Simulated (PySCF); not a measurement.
**CHBrClF (SMILES FC(Cl)Br): levels of theory compared**

We compute a comparison of 6 runs (HF/STO-3G, HF/3-21G, B2PLYP/def2-SVPD, wB97M-V/def2-SVPD, wB97X/def2-SVPD, SCS-MP2/def2-SVPD) of CHBrClF. 

Program for the calculation: PySCF 2.14.0.

4 further runs of the same task are left out: 4 set aside as unsound or not needed.

## (1) The structure to begin with

CHBrClF: 5 atoms, total charge 0, spin state singlet. SMILES: `FC(Cl)Br`. The coordinates come from a PBE0-D4/def2-TZVP relaxation.

Bond lengths: F1–C2 1.339 Å, C2–Cl3 1.753 Å, C2–Br4 1.934 Å, C2–H5 1.087 Å. Angles: F1–C2–Cl3 109.8°, F1–C2–Br4 109.3°, Cl3–C2–Br4 111.8°, F1–C2–H5 109.9°, Cl3–C2–H5 108.8°, Br4–C2–H5 107.2°.

## (2) The energy at HF/STO-3G (run 1)

The input, input.py:

```python
from pyscf import gto

system = gto.M(
    atom='''
F       -0.468900       0.166900       1.292700
C        0.049600       0.103800       0.059700
Cl       1.396100      -1.018300       0.038800
Br      -1.333700      -0.411000      -1.190000
H        0.406800       1.084900      -0.242500
''',
    verbose=4,
    max_memory=1860,
    basis='sto-3g',
    spin=0,
)

mf = system.RHF()
mf.conv_tol = 1e-10
mf.kernel()
if not mf.converged:
    mf = mf.newton().run(mf.mo_coeff, mf.mo_occ)

e_final = mf.e_tot
print('Final energy', e_final)
```

Started as:

```sh
OMP_NUM_THREADS=1 python input.py
```

Output:

```text
PySCF version 2.14.0

[... 57 lines left out ...]
converged SCF energy = -3135.25568169981
Final energy -3135.255681699812
```

Wall time 1.8 s (1 thread of Intel Xeon at 2.70GHz, shared host); peak memory 0.12 GiB.

## (3) The energy at HF/3-21G (run 2)

The input, mol.xyz:

```xyz
5
CHBrClF
F     -0.468900     0.166900     1.292700
C      0.049600     0.103800     0.059700
Cl     1.396100    -1.018300     0.038800
Br    -1.333700    -0.411000    -1.190000
H      0.406800     1.084900    -0.242500
```

The input, calc.py:

```python
# FC(Cl)Br
from pyscf import gto

mol = gto.M(
    atom='mol.xyz',
    max_memory=1860,
    verbose=3,
    basis='3-21g',
)

mf = mol.RHF()
mf.conv_tol = 1e-10
mf.kernel()
if not mf.converged:
    mf = mf.newton().run(mf.mo_coeff, mf.mo_occ)

e_tot = mf.e_tot
print('E(%s) = %.9f' % ('HF', e_tot))
```

Started as:

```sh
OMP_NUM_THREADS=1 python calc.py
```

Output:

```text
converged SCF energy = -3154.44177216872
E(HF) = -3154.441772169
```

It took 1.7 s on 1 thread of Intel Xeon at 2.70GHz, shared host; peak memory 0.13 GiB.

Runs 3 to 5 aren't shown in full; the table further down has their settings and results.

## (4) A single-point energy at SCS-MP2/def2-SVPD (run 6)

The input, calc.py:

```python
# FC(Cl)Br
from pyscf import gto, scf, mp

mol = gto.Mole()
mol.atom = '''
F     -0.468900     0.166900     1.292700
C      0.049600     0.103800     0.059700
Cl     1.396100    -1.018300     0.038800
Br    -1.333700    -0.411000    -1.190000
H      0.406800     1.084900    -0.242500
'''
mol.charge = 0
mol.basis = 'def2-svpd'
mol.verbose = 3
mol.max_memory = 1860
mol.build()

myscf = scf.RHF(mol)
myscf.conv_tol = 1e-10
myscf.kernel()
if not myscf.converged:
    myscf = myscf.newton().run(myscf.mo_coeff, myscf.mo_occ)

pt = mp.MP2(myscf, frozen=16).run()
e_final = myscf.e_tot + 1.2 * pt.e_corr_os + pt.e_corr_ss / 3
print('Final energy', e_final)
```

Started as:

```sh
OMP_NUM_THREADS=1 python calc.py
```

Output:

```text
converged SCF energy = -3169.22710485232
E(RMP2) = -3169.94960939483  E_corr = -0.722504542510134
E(SCS-RMP2) = -3169.91403239125  E_corr = -0.686927538937725
Final energy -3169.914032391253
```

Wall time 6 s (1 thread of Intel Xeon at 2.70GHz, shared host); peak memory 0.41 GiB.

## (5) Overview of the runs

| run | level | frozen core orbitals | integration grid | energy (Eh) | dipole moment (D) of the reference | HOMO energy (eV) | LUMO energy (eV) | wall time |
| --- | --- | --- | --- | --- | --- | --- | --- | --- |
| 1 | HF/STO-3G | – | – | -3135.255682 | 1.61 | -9.33 | 7.78 | 1.8 s |
| 2 | HF/3-21G | – | – | -3154.441772 | 1.81 | -11.61 | 3.12 | 1.7 s |
| 3 | B2PLYP/def2-SVPD | 16 | 5 | -3171.695866 | 1.28 | -9.83 | 0.10 | 39 s |
| 4 | wB97M-V/def2-SVPD | – | 5 | -3172.147244 | 1.21 | -10.98 | 0.67 | 2.1 min |
| 5 | wB97X/def2-SVPD | – | 5 | -3172.343977 | 1.23 | -11.10 | 0.99 | 65 s |
| 6 | SCS-MP2/def2-SVPD | 16 | – | -3169.914032 | 1.37 | -11.78 | 1.85 | 6 s |

## (6) What came out

| quantity | value |
| --- | --- |
| run 6: total energy | -3169.91403 Eh |
| run 6: dipole moment (Hartree–Fock density) | 1.37 D |
| run 6: HOMO energy (Hartree–Fock orbitals) | -11.78 eV |
| run 6: LUMO energy (Hartree–Fock orbitals) | 1.85 eV |
| run 6: HOMO–LUMO gap (Hartree–Fock orbitals) | 13.63 eV |
| run 6: correlation energy (16 core orbitals frozen) | -686.9 mEh |

**Reading.** Over runs 1, 2, 3, 4, 5 the dipole moment (its size) runs from 1.21 D (wB97M-V/def2-SVPD) to 1.81 D (HF/3-21G). The two ends differ in method and basis. Over runs 1, 2, 3, 4, 5 the HOMO–LUMO gap runs from 9.93 eV (B2PLYP/def2-SVPD) to 17.11 eV (HF/STO-3G). A double hybrid's value is that of its SCF part. Totals of different functionals can't be ranked against each other. In run 1 the basis is minimal, so the values are rough. All runs together took 4 min, the longest 2.1 min.
